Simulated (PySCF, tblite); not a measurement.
**C₇H₁₂AlNS: geometry, infrared bands and NMR shifts**

Wanted: the infrared bands and NMR shifts of C₇H₁₂AlNS (`c1ccn(C[S@+]2C[CH2][AlH2-]2)c1`), by calculation.

Programs: tblite 0.8.0 and PySCF 2.14.0, with density-fitted response routines of our own. Each step states its level of theory. These are calculated values for one molecule in the gas phase, unless marked as measured. Atoms count from 0, in the outputs and in this text.

## (1) Starting geometry

22 atoms, charge 0, multiplicity 1; geometry from: force field or distance geometry start.

Bonds of the start (Å): C0–C1 1.40, C1–C2 1.36, C2–N3 1.35, N3–C4 1.45, C4–S5 1.76, S5–C6 1.76, C6–C7 1.51, C7–Al8 1.99, N3–C9 1.35, C9–C0 1.40, Al8–S5 2.19, C0–H10 1.07, C1–H11 1.09, C2–H12 1.08, C4–H13 1.11, C4–H14 1.10, C6–H15 1.12, C6–H16 1.11, C7–H17 1.13, C7–H18 1.11, Al8–H19 1.58, Al8–H20 1.59, C9–H21 1.08.

## (2) Relaxing the molecule with GFN2-xTB

Job settings and geometry (Å):

```
{"job": {"kind": "relax", "xc": "GFN2-xTB", "basis": "xTB"}, "charge": 0, "multiplicity": 1}
C      3.395300    -0.152800     0.913900
C      3.122000    -0.949100    -0.204900
C      1.943900    -0.491600    -0.720100
N      1.502200     0.544600     0.017800
C      0.260900     1.248200    -0.265300
S     -1.133400     0.527400     0.539700
C     -1.474800    -1.152200     0.137400
C     -2.882700    -0.920400    -0.349800
Al    -3.125500     1.046600    -0.212600
C      2.354200     0.777500     1.042500
H      4.259100    -0.275700     1.540400
H      3.728000    -1.781700    -0.572400
H      1.430000    -0.883900    -1.585800
H      0.387600     2.259200     0.182700
H      0.159500     1.376200    -1.352300
H     -1.511400    -1.766100     1.078500
H     -0.811700    -1.609300    -0.620100
H     -3.656400    -1.473800     0.253500
H     -2.983800    -1.204500    -1.415600
H     -3.194000     1.825100    -1.584300
H     -4.084600     1.546600     0.959600
H      2.305200     1.528900     1.815600
```

Launch:

```
OMP_NUM_THREADS=1 python probes_run.py task.json out
```

The driver reads the jobs from task.json and runs them one after another.

Log:

```text
step      E/eV     max force
  0    -769.58763    3.478
  1    -770.11307    2.121
  2    -770.42135    1.161
  3    -770.57291    0.862
  4    -770.65578    0.819
  5    -770.73201    0.592
  6    -770.78725    0.495
  7    -770.81332    0.437
  8    -770.84264    0.458
  9    -770.87573    0.407
 10    -770.90373    0.323
 11    -770.91914    0.228
 12    -770.92835    0.247
 13    -770.93675    0.222
 14    -770.94521    0.213
 15    -770.95189    0.188
 16    -770.95710    0.151
 17    -770.96260    0.173
 18    -770.96902    0.224
 19    -770.97601    0.217
 20    -770.98210    0.165
 21    -770.98705    0.175
 22    -770.99207    0.162
 23    -770.99875    0.251
 24    -771.00738    0.258
 25    -771.01589    0.236
 26    -771.02230    0.159
 27    -771.02691    0.153
 28    -771.03117    0.162
 29    -771.03523    0.168
 30    -771.03814    0.135
 31    -771.04010    0.104
 32    -771.04184    0.128
 33    -771.04373    0.136
 34    -771.04565    0.100
 35    -771.04760    0.121
 36    -771.04992    0.120
 37    -771.05272    0.156
 38    -771.05551    0.139
 39    -771.05795    0.112
 40    -771.06021    0.115
 41    -771.06244    0.121
 42    -771.06460    0.126
 43    -771.06646    0.102
 44    -771.06811    0.104
 45    -771.06996    0.124
 46    -771.07205    0.145
 47    -771.07392    0.114
 48    -771.07528    0.094
 49    -771.07634    0.079
 50    -771.07735    0.104
 51    -771.07841    0.096
 52    -771.07943    0.081
 53    -771.08028    0.059
 54    -771.08114    0.094
 55    -771.08206    0.094
 56    -771.08291    0.066
 57    -771.08359    0.061
 58    -771.08417    0.061
 59    -771.08483    0.066
 60    -771.08567    0.081
 61    -771.08670    0.087
 62    -771.08789    0.091
 63    -771.08925    0.098
 64    -771.09087    0.100
 65    -771.09275    0.104
 66    -771.09462    0.104
 67    -771.09637    0.092
 68    -771.09807    0.126
 69    -771.10002    0.106
 70    -771.10222    0.104
 71    -771.10416    0.105
 72    -771.10607    0.109
 73    -771.10856    0.141
 74    -771.11061    0.128
 75    -771.11282    0.174
 76    -771.11462    0.142
 77    -771.11739    0.103
 78    -771.11883    0.088
 79    -771.12068    0.097
 80    -771.12211    0.108
 81    -771.12394    0.113
 82    -771.12569    0.115
 83    -771.12713    0.071
 84    -771.12789    0.113
 85    -771.12896    0.116
 86    -771.12975    0.066
 87    -771.13072    0.055
 88    -771.13135    0.061
 89    -771.13269    0.112
 90    -771.13414    0.123
 91    -771.13602    0.091
 92    -771.13740    0.072
 93    -771.13859    0.072
 94    -771.14017    0.108
 95    -771.14138    0.144
 96    -771.14354    0.195
 97    -771.14571    0.110
 98    -771.14840    0.128
 99    -771.14970    0.117
100    -771.15173    0.122
101    -771.15353    0.092
102    -771.15499    0.079
103    -771.15591    0.134
104    -771.15739    0.121
105    -771.15895    0.083
106    -771.16082    0.070
107    -771.16166    0.081
108    -771.16404    0.108
109    -771.16669    0.124
110    -771.16980    0.092
111    -771.17121    0.198
112    -771.17224    0.086
113    -771.17328    0.078
114    -771.17457    0.080
115    -771.17588    0.074
116    -771.17655    0.079
117    -771.17704    0.052
118    -771.17742    0.043
119    -771.17805    0.056
120    -771.17865    0.056
121    -771.17917    0.045
122    -771.17967    0.045
123    -771.18019    0.043
124    -771.18078    0.060
125    -771.18146    0.069
126    -771.18218    0.051
127    -771.18283    0.046
128    -771.18338    0.046
129    -771.18386    0.056
130    -771.18433    0.052
131    -771.18486    0.043
132    -771.18542    0.048
133    -771.18590    0.048
134    -771.18626    0.043
135    -771.18650    0.044
136    -771.18671    0.040
137    -771.18692    0.032
138    -771.18712    0.036
139    -771.18731    0.036
140    -771.18750    0.030
141    -771.18769    0.025
142    -771.18784    0.025
143    -771.18799    0.025
144    -771.18815    0.023
145    -771.18831    0.023
146    -771.18845    0.022
147    -771.18858    0.030
148    -771.18872    0.033
149    -771.18885    0.026
150    -771.18898    0.023
151    -771.18909    0.025
152    -771.18922    0.025
153    -771.18933    0.023
154    -771.18942    0.018
155    -771.18949    0.014
156    -771.18955    0.017
157    -771.18964    0.017
158    -771.18975    0.017
159    -771.18986    0.018
160    -771.18996    0.020
161    -771.19006    0.026
162    -771.19018    0.028
163    -771.19031    0.020
164    -771.19045    0.023
165    -771.19058    0.026
166    -771.19069    0.021
167    -771.19078    0.020
168    -771.19085    0.019
169    -771.19089    0.017
170    -771.19093    0.015
171    -771.19097    0.012
172    -771.19099    0.013
173    -771.19101    0.010
174    -771.19103    0.010
```

Step by step: (not every step is listed)

```csv
step,energy from step 0 (eV),largest force (eV/Å)
0,0.0000,3.4775
1,-0.5254,2.1207
2,-0.8337,1.1605
3,-0.9853,0.8618
4,-1.0682,0.8190
5,-1.1444,0.5916
6,-1.1996,0.4953
7,-1.2257,0.4374
8,-1.2550,0.4579
24,-1.4198,0.2576
40,-1.4726,0.1148
56,-1.4953,0.0661
72,-1.5184,0.1092
88,-1.5437,0.0609
104,-1.5698,0.1215
120,-1.5910,0.0557
136,-1.5991,0.0400
152,-1.6016,0.0250
168,-1.6032,0.0189
169,-1.6033,0.0168
170,-1.6033,0.0147
171,-1.6033,0.0124
172,-1.6034,0.0128
173,-1.6034,0.0099
174,-1.6034,0.0098
```

Close pairs (by a distance rule), those that changed most:

```csv
bond,before (Å),after (Å),change (Å)
S5–Al8,2.192,2.502,+0.310
C4–S5,1.764,1.853,+0.089
S5–C6,1.761,1.831,+0.071
Al8–H20,1.595,1.551,-0.044
N3–C4,1.455,1.412,-0.043
C7–Al8,1.987,2.026,+0.039
C0–C9,1.402,1.364,-0.038
C6–H15,1.124,1.090,-0.035
```

The final coordinates are the input of the step that follows.

## (3) Infrared spectrum with GFN2-xTB

Job settings and geometry (Å):

```
{"job": {"kind": "ir", "xc": "GFN2-xTB", "basis": "xTB"}, "charge": 0, "multiplicity": 1}
C      3.189909    -0.310580     0.680409
C      2.764963    -1.057323    -0.440094
C      1.580751    -0.520435    -0.854562
N      1.272999     0.534395    -0.042838
C      0.097149     1.313457    -0.104215
S     -1.140457     0.829804     1.186859
C     -1.450799    -0.901249     0.676471
C     -2.241473    -0.923555    -0.640424
Al    -3.042141     0.926203    -0.435703
C      2.251098     0.654411     0.901746
H      4.085471    -0.468430     1.247580
H      3.277180    -1.887322    -0.884780
H      0.950124    -0.787368    -1.680060
H      0.303944     2.364761     0.105767
H     -0.387148     1.215059    -1.082208
H     -2.032740    -1.311071     1.501449
H     -0.483735    -1.406155     0.646335
H     -2.885157    -1.812184    -0.639157
H     -1.545262    -1.084896    -1.477104
H     -2.564199     2.135320    -1.297090
H     -4.204583     1.100709     0.576062
H      2.193697     1.415834     1.653923
```

Log:

```text
mode    cm-1     km/mol
  1      32.2      0.92
  2      73.5      1.05
  3      78.8      2.07
  4     120.7      0.58
  5     127.6      1.39
  6     198.9      1.24
  7     242.7      1.69
  8     276.6      7.99
  9     332.5      8.50
 10     349.1      2.52
 11     368.3      5.70
 12     425.2      4.45
 13     536.8    124.08
 14     570.8     27.49
 15     582.2      2.69
 16     585.9     63.09
 17     607.7    211.64
 18     671.7     58.17
 19     678.2     96.10
 20     696.3      6.54
 21     756.3    351.95
 22     760.4     75.96
 23     773.9     26.29
 24     803.5      7.40
 25     822.5      3.84
 26     837.4      0.13
 27     844.6      0.04
 28     888.1      6.70
 29     973.7      4.04
 30     990.6     11.52
 31    1063.4      8.51
 32    1081.7     11.50
 33    1091.6      3.80
 34    1100.9     13.82
 35    1108.6     27.25
 36    1128.3      1.49
 37    1207.1      3.47
 38    1213.1      4.30
 39    1222.7     33.91
 40    1231.9     12.17
 41    1318.5     76.24
 42    1401.9      2.60
 43    1409.3      0.85
 44    1423.8      3.08
 45    1437.6      2.11
 46    1463.0      4.72
 47    1471.5    166.59
 48    1560.1      0.68
 49    1707.2    292.89
 50    1756.2    309.96
 51    2868.2     34.67
 52    2906.3      3.42
 53    2912.3     17.48
 54    2959.5     14.32
 55    2974.2      4.81
 56    2997.2      7.78
 57    3154.3      7.76
 58    3163.7      8.56
 59    3170.8     38.68
 60    3180.1     23.22
```

Which atoms move in the most intense modes:

```csv
cm⁻¹,km/mol,atoms
537,124.1,"H20 28 %, H19 16 %, C7 15 %, H18 15 %"
608,211.6,"H19 23 %, H20 14 %, C6 13 %, C7 12 %"
678,96.1,"C6 45 %, S5 19 %"
756,351.9,"H19 40 %, H20 28 %, H12 12 %"
1318,76.2,"N3 34 %, C1 22 %, C0 21 %"
1472,166.6,"C2 26 %, C9 23 %, N3 23 %"
1707,292.9,H19 95 %
1756,310.0,H20 95 %
```

## (4) Nuclear shieldings: PBE0/pcSseg-1

Same as in step 3 but for these lines:

```diff
@@ -1,2 +1,2 @@
-{"job": {"kind": "ir", "xc": "GFN2-xTB", "basis": "xTB"}, "charge": 0, "multiplicity": 1}
+{"job": {"kind": "nmr", "xc": "PBE0", "basis": "pcSseg-1"}, "charge": 0, "multiplicity": 1}
 C      3.189909    -0.310580     0.680409
```

With the program's defaults for keys left out, this is: GIAO PBE0/pcSseg-1 NMR shielding, non-relativistic, gas phase.

Log:

```text
coarse grid: 19352 points
cycle   1  E = -968.4607785957  dE =  1.563e+00  |g| = 5.372e-01  |ddm| = 4.376e+00
cycle   2  E = -968.3847868365  dE =  7.599e-02  |g| = 7.734e-01  |ddm| = 1.257e+00
cycle   3  E = -968.5350211193  dE = -1.502e-01  |g| = 1.302e-01  |ddm| = 8.199e-01
cycle   4  E = -968.5386689129  dE = -3.648e-03  |g| = 5.073e-02  |ddm| = 1.556e-01
cycle   5  E = -968.5392681037  dE = -5.992e-04  |g| = 1.081e-02  |ddm| = 5.517e-02
cycle   6  E = -968.5392958218  dE = -2.772e-05  |g| = 4.134e-03  |ddm| = 1.657e-02
cycle   7  E = -968.5392999116  dE = -4.090e-06  |g| = 7.295e-04  |ddm| = 4.104e-03
final grid: 177552 points
cycle   8  E = -968.5997331709  dE = -4.725e-05  |g| = 9.900e-03  |ddm| = 4.531e-02
cycle   9  E = -968.5997156204  dE =  1.755e-05  |g| = 1.296e-02  |ddm| = 2.189e-02
cycle  10  E = -968.5997580959  dE = -4.248e-05  |g| = 1.397e-03  |ddm| = 1.324e-02
cycle  11  E = -968.5997585284  dE = -4.326e-07  |g| = 4.415e-04  |ddm| = 1.631e-03
cycle  12  E = -968.5997585690  dE = -4.055e-08  |g| = 1.387e-04  |ddm| = 4.669e-04
cycle  13  E = -968.5997585737  dE = -4.717e-09  |g| = 4.194e-05  |ddm| = 1.763e-04
cycle  14  E = -968.5997585741  dE = -4.313e-10  |g| = 1.024e-05  |ddm| = 5.250e-05
converged SCF energy = -968.5997585741

GIAO shielding tensors (ppm)
atom      isotropic    diamagn.    paramagn.     s11        s22        s33       span
  0 C       68.250     257.799    -189.549    -13.179     55.482    162.447    175.627
  1 C       71.701     256.834    -185.133     -8.713     61.090    162.726    171.439
  2 C       60.506     253.284    -192.778    -18.153     71.703    127.968    146.121
  3 N       86.368     329.607    -243.239     -2.293     84.047    177.348    179.641
  4 C      129.098     250.240    -121.142     98.173    128.786    160.336     62.163
  5 S      471.703    1059.064    -587.361    388.391    437.758    588.959    200.568
  6 C      149.758     254.297    -104.538    120.709    153.411    175.156     54.447
  7 C      180.589     251.564     -70.974    157.709    179.950    204.109     46.399
  8 Al     386.577     794.270    -407.693    377.187    389.954    392.591     15.404
  9 C       62.544     250.803    -188.259    -11.138     65.626    133.144    144.281
 10 H       25.102      31.072      -5.970     22.572     25.354     27.379      4.808
 11 H       25.258      31.725      -6.468     22.575     25.483     27.715      5.140
 12 H       24.777      32.819      -8.042     21.545     24.799     27.986      6.441
 13 H       26.555      30.949      -4.394     21.380     26.119     32.167     10.787
 14 H       26.041      31.993      -5.952     21.615     26.303     30.205      8.590
 15 H       28.482      32.009      -3.528     23.186     27.413     34.846     11.660
 16 H       28.632      33.454      -4.822     23.515     28.926     33.455      9.940
 17 H       30.644      29.535       1.109     25.994     27.272     38.666     12.672
 18 H       30.242      31.981      -1.739     25.170     30.542     35.014      9.844
 19 H       27.097      28.739      -1.643     23.528     26.030     31.732      8.205
 20 H       26.879      29.317      -2.438     23.759     24.852     32.026      8.268
 21 H       24.957      31.018      -6.061     21.326     25.021     28.524      7.198
```

Run time: 1.8 min. Hardware: 1 thread of Arm Neoverse N1, shared host; peak memory 1.1 GiB.

Shifts follow as δ = σ(reference) − σ, with reference shieldings (ppm) from runs at the same level and on the same kind of geometry: 1H TMS 31.72, 13C TMS 186.9, 15N NH3 267.7, 33S CS2 504, 27Al AlH4- 490.0. The references are single molecules in the gas phase, so shifts against H2O, NH3, PH3, H3PO4 or CFCl3 are not on the usual liquid scales and can be off by tens of ppm. Shifts against hydride references such as AlH4− lie on their own scale. Atoms listed in one row are averaged.

```csv
atoms,environment,σ (ppm),δ (ppm)
"C2, C9",aromatic CH next to a ring nitrogen,61.5,125.4
"C0, C1",aromatic CH,70.0,116.9
C4,sp3 CH2 bonded to N and S,129.1,57.8
C6,sp3 CH2 bonded to S,149.8,37.2
C7,sp3 CH2 bonded to Al,180.6,6.3
"H12, H21",hydrogen on an aromatic CH next to a ring nitrogen,24.87,6.85
"H10, H11",hydrogen on an aromatic CH,25.18,6.54
H14,hydrogen on an sp3 CH2 bonded to N and S,26.04,5.68
H13,hydrogen on an sp3 CH2 bonded to N and S,26.56,5.16
H20,"hydrogen on an aluminium bonded to C, S, in a 4-membered ring",26.88,4.84
H19,"hydrogen on an aluminium bonded to C, S, in a 4-membered ring",27.10,4.62
H15,hydrogen on an sp3 CH2 bonded to S,28.48,3.24
H16,hydrogen on an sp3 CH2 bonded to S,28.63,3.08
H18,hydrogen on an sp3 CH2 bonded to Al,30.24,1.48
H17,hydrogen on an sp3 CH2 bonded to Al,30.64,1.07
N3,pyrrole-type ring nitrogen,86.4,181.4
S5,"sulfur bonded to 2 C, Al, in a 4-membered ring",472,32
Al8,"aluminium bonded to C, S, 2 H, in a 4-membered ring",386.6,103.4
```

The run also stored atomic charges by several schemes (e):

```csv
atoms,Mulliken,IAO,Hirshfeld,ESP fit
"C0, C1",-0.16,-0.21,-0.09,-0.19
"C2, C9",0.15,-0.12,-0.03,-0.29
N3,-0.58,-0.07,-0.01,0.20
C4,-0.07,-0.22,0.00,-0.20
S5,-0.05,0.19,0.11,-0.15
C6,-0.33,-0.32,-0.06,-0.01
C7,-0.57,-0.62,-0.23,-0.57
Al8,0.74,0.57,0.35,0.76
```

Mayer bond orders: C0–C1 1.34, C1–C2 1.54, C2–N3 1.10, N3–C4 0.95, C4–S5 0.96, S5–C6 0.95, C6–C7 0.98, C7–Al8 0.77, N3–C9 1.11, C9–C0 1.53, Al8–S5 0.31.

Ring of atoms C0, C1, C2, N3, C9: NICS(0) -12.9, NICS(1) -10.4, NICS(1)zz -28.2 ppm (means of both faces).

Ring of atoms S5, C6, C7, Al8: NICS(0) -2.6, NICS(1) -1.2, NICS(1)zz 3.4 ppm (means of both faces).

## (5) What came out

| quantity | value |
| --- | --- |
| strongest single infrared mode (GFN2-xTB) | 756 cm⁻¹, 352 km/mol |
| zero-point energy (GFN2-xTB) | 103.9 kcal/mol |
| 13C shifts against TMS (PBE0/pcSseg-1, means over atoms taken as alike) | 125.4, 116.9, 57.8, 37.2, 6.3 ppm |
| 1H shifts against TMS (PBE0/pcSseg-1, means over atoms taken as alike) | 6.85, 6.54, 5.68, 5.16, 4.84, 4.62, 3.24, 3.08, 1.48, 1.07 ppm |
| 15N shifts against NH3 (PBE0/pcSseg-1) | 181.4 ppm |
| 33S shifts against CS2 (PBE0/pcSseg-1) | 32 ppm |
| 27Al shifts against AlH4- (PBE0/pcSseg-1) | 103.4 ppm |

What this shows: The optimisation took 174 steps and gained 1.603 eV; among the close pairs (by a distance rule), S5–Al8 changed most, from 2.192 to 2.502 Å. No mode is imaginary among the 60: a minimum at this level. The strongest single mode, at 756 cm⁻¹, is carried by H19, H20, H12. Unscaled tight-binding wavenumbers are off by several per cent, some by more. Its intensities can rank the bands wrongly. At PBE0/pcSseg-1: The widest tensor belongs to S5: span 201 ppm, with a paramagnetic part of -587 ppm. NICS(1)zz of -28 ppm above the planar ring from C0 marks a diatropic (aromatic) ring current.
